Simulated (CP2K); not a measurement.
**doublet [Si2H2OF2]+ at 3 levels**

Aim: a comparison of 3 runs (UB3LYP/6-31G*, AM1, PM3) of doublet [Si2H2OF2]+. 

The results are computed with CP2K 2026.2.

3 further runs of the same task are left out: 3 set aside as unsound or not needed.

## 1. Starting point

The species is [Si2H2OF2]+ (7 atoms), meant as a doublet with charge +1. SMILES of the parent species: `F[Si]1(F)O[SiH2]1`. Geometry: relaxed at PBE0-D4/def2-TZVP. That shape belongs to the parent species and isn't relaxed for this state.

Bond lengths: F1–Si2 1.578 Å, Si2–F3 1.578 Å, Si2–O4 1.648 Å, Si2–Si5 2.174 Å, O4–Si5 1.718 Å, Si5–H6 1.482 Å, Si5–H7 1.482 Å. Some angles: F1–Si2–F3 105.1°, F1–Si2–O4 114.7°, F1–Si2–Si5 127.3°, F3–Si2–O4 114.7°, F3–Si2–Si5 127.3°, O4–Si2–Si5 51.2°, Si2–O4–Si5 80.4°, Si2–Si5–O4 48.4°, Si2–Si5–H6 124.7°, Si2–Si5–H7 124.7°.

## 2. A single-point energy at UB3LYP/6-31G(d) (spherical functions) (run 1)

Input file run.inp:

```
&GLOBAL
 PROJECT_NAME run
 RUN_TYPE ENERGY
 PRINT_LEVEL MEDIUM
&END GLOBAL
&FORCE_EVAL
 METHOD Quickstep
 &DFT
  BASIS_SET_FILE_NAME ./6_31gs.basis
  POTENTIAL_FILE_NAME POTENTIAL
  CHARGE 1
  MULTIPLICITY 2
  UKS T
  ! Quickstep
  &QS
   METHOD GAPW
   EPS_DEFAULT 1.0E-10
  &END QS
  ! real-space grids
  &MGRID
   CUTOFF 280
   REL_CUTOFF 50
   NGRIDS 4
  &END MGRID
  &POISSON
   PERIODIC NONE
   POISSON_SOLVER MULTIPOLE
  &END POISSON
  &SCF
   SCF_GUESS ATOMIC
   EPS_SCF 1.0E-07
   MAX_SCF 60
   ADDED_MOS 3
   &DIAGONALIZATION
    ALGORITHM STANDARD
   &END DIAGONALIZATION
   &MIXING
    METHOD DIRECT_P_MIXING
    ALPHA 0.4
   &END MIXING
  &END SCF
  &XC
   &XC_FUNCTIONAL
    &HYB_GGA_XC_B3LYP
    &END HYB_GGA_XC_B3LYP
   &END XC_FUNCTIONAL
   &HF
    FRACTION 0.2
    &SCREENING
     EPS_SCHWARZ 1.0E-10
    &END SCREENING
    &MEMORY
     MAX_MEMORY 1050
    &END MEMORY
   &END HF
  &END XC
  ! extra output
  &PRINT
   &MOMENTS
    PERIODIC F
    REFERENCE COM
    MAX_MOMENT 1
   &END MOMENTS
   &MO ON
    ENERGIES T
    OCCUPATION_NUMBERS T
    NDIGITS 6
    &EACH
     QS_SCF 0
    &END EACH
    ADD_LAST NUMERIC
   &END MO
   &LOWDIN ON
   &END LOWDIN
   &HIRSHFELD OFF
   &END HIRSHFELD
  &END PRINT
 &END DFT
 ! structure
 &SUBSYS
  ! vacuum box
  &CELL
   ABC 8.9 11.5 10.2
   PERIODIC NONE
  &END CELL
  &COORD
   F      4.723850     4.187500     6.719650
   Si     4.337550     4.773600     5.305950
   F      4.105450     3.511600     4.386750
   O      5.403150     5.877500     4.703750
   Si     3.994850     6.858200     4.793050
   H      4.097350     7.988400     5.745850
   H      3.496850     7.332400     3.480350
  &END COORD
  &KIND F
   BASIS_SET 6-31Gs
   POTENTIAL ALL
   LEBEDEV_GRID 194
   RADIAL_GRID 100
  &END KIND
  &KIND Si
   BASIS_SET 6-31Gs
   POTENTIAL ALL
   LEBEDEV_GRID 194
   RADIAL_GRID 100
  &END KIND
  &KIND O
   BASIS_SET 6-31Gs
   POTENTIAL ALL
   LEBEDEV_GRID 194
   RADIAL_GRID 100
  &END KIND
  &KIND H
   BASIS_SET 6-31Gs
   POTENTIAL ALL
   LEBEDEV_GRID 194
   RADIAL_GRID 100
  &END KIND
 &END SUBSYS
&END FORCE_EVAL
```

Command:

```bash
$ OMP_NUM_THREADS=1 cp2k.psmp -i run.inp -o run.out
```

Output:

```text
CP2K| version string:                                       CP2K version 2026.2
[...]
 GLOBAL| Method name                                                        CP2K
[...]
 GLOBAL| Run type                                                         ENERGY
[...]
 DFT| Spin unrestricted (spin-polarized) Kohn-Sham calculation               UKS
 DFT| Multiplicity                                                             2
[...]
 DFT| Charge                                                                   1
[...]
 FUNCTIONAL| HYB_GGA_XC_B3LYP:
[...]
 QS| Method:                                                                GAPW
[...]
 QS| Density cutoff [a.u.]:                                                140.0
[...]
 QS| Relative density cutoff [a.u.]:                                        25.0
[...]
                             - Atoms:                                          7
[...]
                             - Spherical basis functions:                     82
[...]
 Number of electrons:                                                         28
[...]
     1 P_Mix/Diag. 0.40E+00    5.7     0.27038343      -846.9267099334 -8.47E+02
[...]
    21 DIIS/Diag.  0.24E-06    2.3     0.00000009      -854.8655736151 -9.09E-13
  *** SCF run converged in    21 steps ***
[...]
  Overlap energy of the core charge distribution:               0.00000020686987
  Self energy of the core charge distribution:               -536.17866200465880
  Core Hamiltonian energy:                                   -338.53501555577270
  Hartree energy:                                             130.05735920504324
  Exchange-correlation energy:                                -18.40893595980430
  Hartree-Fock Exchange energy:                               -13.92835265452694
[...]
  Ideal and single determinant S**2 :                    0.750000       0.752657
[...]
                     Mulliken Population Analysis
 #  Atom  Element  Kind  Atomic population (alpha,beta) Net charge  Spin moment
       1     F        1         4.655563     4.621398    -0.276961     0.034166
       2     Si       2         6.520059     6.274142     1.205800     0.245917
       3     F        1         4.655845     4.621701    -0.277546     0.034144
       4     O        3         4.369990     4.031568    -0.401558     0.338422
       5     Si       2         6.833880     6.532952     0.633168     0.300927
       6     H        4         0.482202     0.459227     0.058570     0.022975
       7     H        4         0.482461     0.459012     0.058527     0.023448
 # Total charge and spin       28.000000    27.000000     1.000000     1.000000
[...]
  Dipole moment [Debye]
    X= -0.2907385E+01 Y=  0.5139614E+01 Z= -0.7219410E+00  Total=      5.9489256
 ENERGY| Total FORCE_EVAL ( QS ) energy [hartree]           -854.865573615104836
[...]
```

Wall time 53 s (1 thread of Arm Neoverse V2, shared host); peak memory 0.74 GiB.

## 3. The energy at AM1 (run 2)

Input file molecule.pdb:

```
HETATM    1 F    MOL A   1       0.424  -1.612   1.694  1.00  0.00           F
HETATM    2 Si   MOL A   1       0.038  -1.026   0.280  1.00  0.00          SI
HETATM    3 F    MOL A   1      -0.194  -2.288  -0.639  1.00  0.00           F
HETATM    4 O    MOL A   1       1.104   0.078  -0.322  1.00  0.00           O
HETATM    5 Si   MOL A   1      -0.305   1.059  -0.233  1.00  0.00          SI
HETATM    6 H    MOL A   1      -0.202   2.189   0.720  1.00  0.00           H
HETATM    7 H    MOL A   1      -0.803   1.533  -1.546  1.00  0.00           H
END
```

Input file job.inp:

```
&GLOBAL
   PROJECT job
   RUN_TYPE ENERGY
   PRINT_LEVEL MEDIUM
&END GLOBAL

&FORCE_EVAL
   METHOD QS
   &DFT
      CHARGE 1
      MULTIPLICITY 2
      SPIN_POLARIZED T
      &QS
         METHOD AM1
         EPS_DEFAULT 1.0E-10
         &SE
            &COULOMB
               CUTOFF [angstrom] 50
               RC_RANGE [angstrom] 0
            &END COULOMB
            &EXCHANGE
               CUTOFF [angstrom] 50
               RC_RANGE [angstrom] 0
            &END EXCHANGE
         &END SE
      &END QS
      &POISSON
         PERIODIC NONE
         POISSON_SOLVER ANALYTIC
      &END POISSON
      &SCF
         SCF_GUESS ATOMIC
         EPS_SCF 1.0E-06
         MAX_SCF 100
         ADDED_MOS 4
         &DIAGONALIZATION
            ALGORITHM STANDARD
         &END DIAGONALIZATION
         &MIXING
            METHOD DIRECT_P_MIXING
            ALPHA 0.4
         &END MIXING
      &END SCF
      &PRINT
         &MOMENTS
            PERIODIC F
            REFERENCE COM
            MAX_MOMENT 1
         &END MOMENTS
         &MO ON
            ENERGIES T
            OCCUPATION_NUMBERS T
            NDIGITS 6
            &EACH
               QS_SCF 0
            &END EACH
            ADD_LAST NUMERIC
         &END MO
         &HIRSHFELD OFF
         &END HIRSHFELD
      &END PRINT
   &END DFT
   &SUBSYS
      &CELL
         ABC 17.9 20.5 19.2
         PERIODIC NONE
      &END CELL
      &TOPOLOGY
         COORD_FILE_NAME molecule.pdb
         COORD_FILE_FORMAT PDB
         CONN_FILE_FORMAT OFF
         &CENTER_COORDINATES
         &END CENTER_COORDINATES
      &END TOPOLOGY
   &END SUBSYS
&END FORCE_EVAL
```

Command:

```bash
$ OMP_NUM_THREADS=1 cp2k.psmp -i job.inp -o job.out
```

Output:

```text
CP2K| version string:                                       CP2K version 2026.2
[...]
 GLOBAL| Method name                                                        CP2K
[...]
 GLOBAL| Run type                                                         ENERGY
[...]
                             - Atoms:                                          7
[...]
                             - Spherical basis functions:                     22
[...]
 Number of electrons:                                                         15
[...]
     1 P_Mix/Diag. 0.40E+00    0.0     0.37480569       -49.4895461542 -4.95E+01
[...]
    25 DIIS/Diag.  0.15E-06    0.0     0.00000060       -54.3537024115 -7.67E-12
  *** SCF run converged in    25 steps ***
  Core-core repulsion energy [eV]:                           2028.12608947830290
  Core Hamiltonian energy [eV]:                             -2478.35476510161834
  Two-electron integral energy [eV]:                        -2057.62156944361186
  Electronic energy [eV]:                                   -3507.16554982342450
  Total energy [eV]:                                        -1479.03946034512114
  Atomic reference energy [eV]:                              1479.61722474049134
  Heat of formation [kcal/mol]:                                13.32356453062608
[...]
 SE_DIPOLE| Moment [Debye]          3.78002464      -2.08345697      -0.39495026
 SE_DIPOLE| Derivative [a.u.]       0.00000000       0.00000000       0.00000000
 ENERGY| Total FORCE_EVAL ( QS ) energy [hartree]            -54.353702411528118
[...]
```

It took 0.24 s on 1 thread of Arm Neoverse V2, shared host.

## 4. The energy at PM3 (run 3)

Input file qs.inp:

```
&GLOBAL
  PROJECT qs
  RUN_TYPE ENERGY
  PRINT_LEVEL MEDIUM
&END GLOBAL

&FORCE_EVAL
  METHOD Quickstep
  &DFT
    CHARGE 1
    MULTIPLICITY 2
    LSD T
    # Quickstep
    &QS
      METHOD PM3
      EPS_DEFAULT 1.0E-10
      &SE
        &COULOMB
          CUTOFF [angstrom] 50
          RC_RANGE [angstrom] 0
        &END COULOMB
        &EXCHANGE
          CUTOFF [angstrom] 50
          RC_RANGE [angstrom] 0
        &END EXCHANGE
      &END SE
    &END QS
    # cluster boundary conditions
    &POISSON
      PERIODIC NONE
      POISSON_SOLVER ANALYTIC
    &END POISSON
    &SCF
      SCF_GUESS ATOMIC
      EPS_SCF 1.0E-06
      MAX_SCF 150
      ADDED_MOS 8
      &DIAGONALIZATION
        ALGORITHM STANDARD
      &END DIAGONALIZATION
      &MIXING
        METHOD DIRECT_P_MIXING
        ALPHA 0.4
      &END MIXING
    &END SCF
    # extra output
    &PRINT
      &MOMENTS
        PERIODIC F
        REFERENCE COM
        MAX_MOMENT 1
      &END MOMENTS
      &MO ON
        ENERGIES T
        OCCUPATION_NUMBERS T
        NDIGITS 6
        &EACH
          QS_SCF 0
        &END EACH
        ADD_LAST NUMERIC
      &END MO
      &HIRSHFELD OFF
      &END HIRSHFELD
    &END PRINT
  &END DFT
  # atoms, cell and kinds
  &SUBSYS
    &CELL
      ABC 11.9 14.5 13.2
      PERIODIC NONE
    &END CELL
    &COORD
      F      0.424200    -1.612100     1.693800
      Si     0.037900    -1.026000     0.280100
      F     -0.194200    -2.288000    -0.639100
      O      1.103500     0.077900    -0.322100
      Si    -0.304800     1.058600    -0.232800
      H     -0.202300     2.188800     0.720000
      H     -0.802800     1.532800    -1.545500
    &END COORD
    &TOPOLOGY
      &CENTER_COORDINATES
      &END CENTER_COORDINATES
    &END TOPOLOGY
  &END SUBSYS
&END FORCE_EVAL
```

Command:

```bash
$ OMP_NUM_THREADS=1 cp2k.psmp -i qs.inp -o qs.out
```

Output:

```text
CP2K| version string:                                       CP2K version 2026.2
[...]
 GLOBAL| Method name                                                        CP2K
[...]
 GLOBAL| Run type                                                         ENERGY
[...]
 *** WARNING in qs_environment.F:2210 :: More added MOs requested than     ***
 *** available. The full set of unoccupied MOs will be used. Use           ***
 *** 'ADDED_MOS -1' to always use all available MOs and to get rid of this ***
[...]
                             - Atoms:                                          7
[...]
                             - Spherical basis functions:                     22
[...]
 Number of electrons:                                                         15
[...]
     1 P_Mix/Diag. 0.40E+00    0.0     0.36381078       -45.1632750670 -4.52E+01
[...]
    22 DIIS/Diag.  0.19E-06    0.0     0.00000046       -49.4722068201 -5.66E-12
  *** SCF run converged in    22 steps ***
  Core-core repulsion energy [eV]:                           1765.16183438725579
  Core Hamiltonian energy [eV]:                             -2282.40503015667264
  Two-electron integral energy [eV]:                        -1657.92802848912447
  Electronic energy [eV]:                                   -3111.36904440123499
  Total energy [eV]:                                        -1346.20721001397919
  Atomic reference energy [eV]:                              1344.23981524049077
  Heat of formation [kcal/mol]:                               -45.36920487285353
[...]
 SE_DIPOLE| Moment [Debye]          3.59475721      -3.14114349      -0.04295630
 SE_DIPOLE| Derivative [a.u.]       0.00000000       0.00000000       0.00000000
 ENERGY| Total FORCE_EVAL ( QS ) energy [hartree]            -49.472206820147619
[...]
```

It took 0.24 s on 1 thread of Arm Neoverse V2, shared host.

## 5. Overview of the runs

| run | level | scheme | SCF convergence threshold | energy (Eh) | HOMO energy (eV) | LUMO energy (eV) | wall time |
| --- | --- | --- | --- | --- | --- | --- | --- |
| 1 | UB3LYP/6-31G* (spherical functions) | GAPW | 1e-07 | -854.865574 | -15.26 | -12.36 | 53 s |
| 2 | AM1 | – | 1e-06 | -54.353702 | -16.28 | -8.71 | 0.24 s |
| 3 | PM3 | – | 1e-06 | -49.472207 | -13.56 | -7.71 | 0.24 s |

## 6. Summary of results

| quantity | value |
| --- | --- |
| run 3: total energy | -49.47221 Eh |
| run 3: HOMO energy (highest over α and β) | -13.56 eV |
| run 3: LUMO energy (lowest over α and β) | -7.71 eV |
| run 3: heat of formation | -45.4 kcal/mol |

In words: Force-field and semi-empirical energies have zeros of their own, so their totals don't compare. All runs together took 54 s, the longest 53 s.
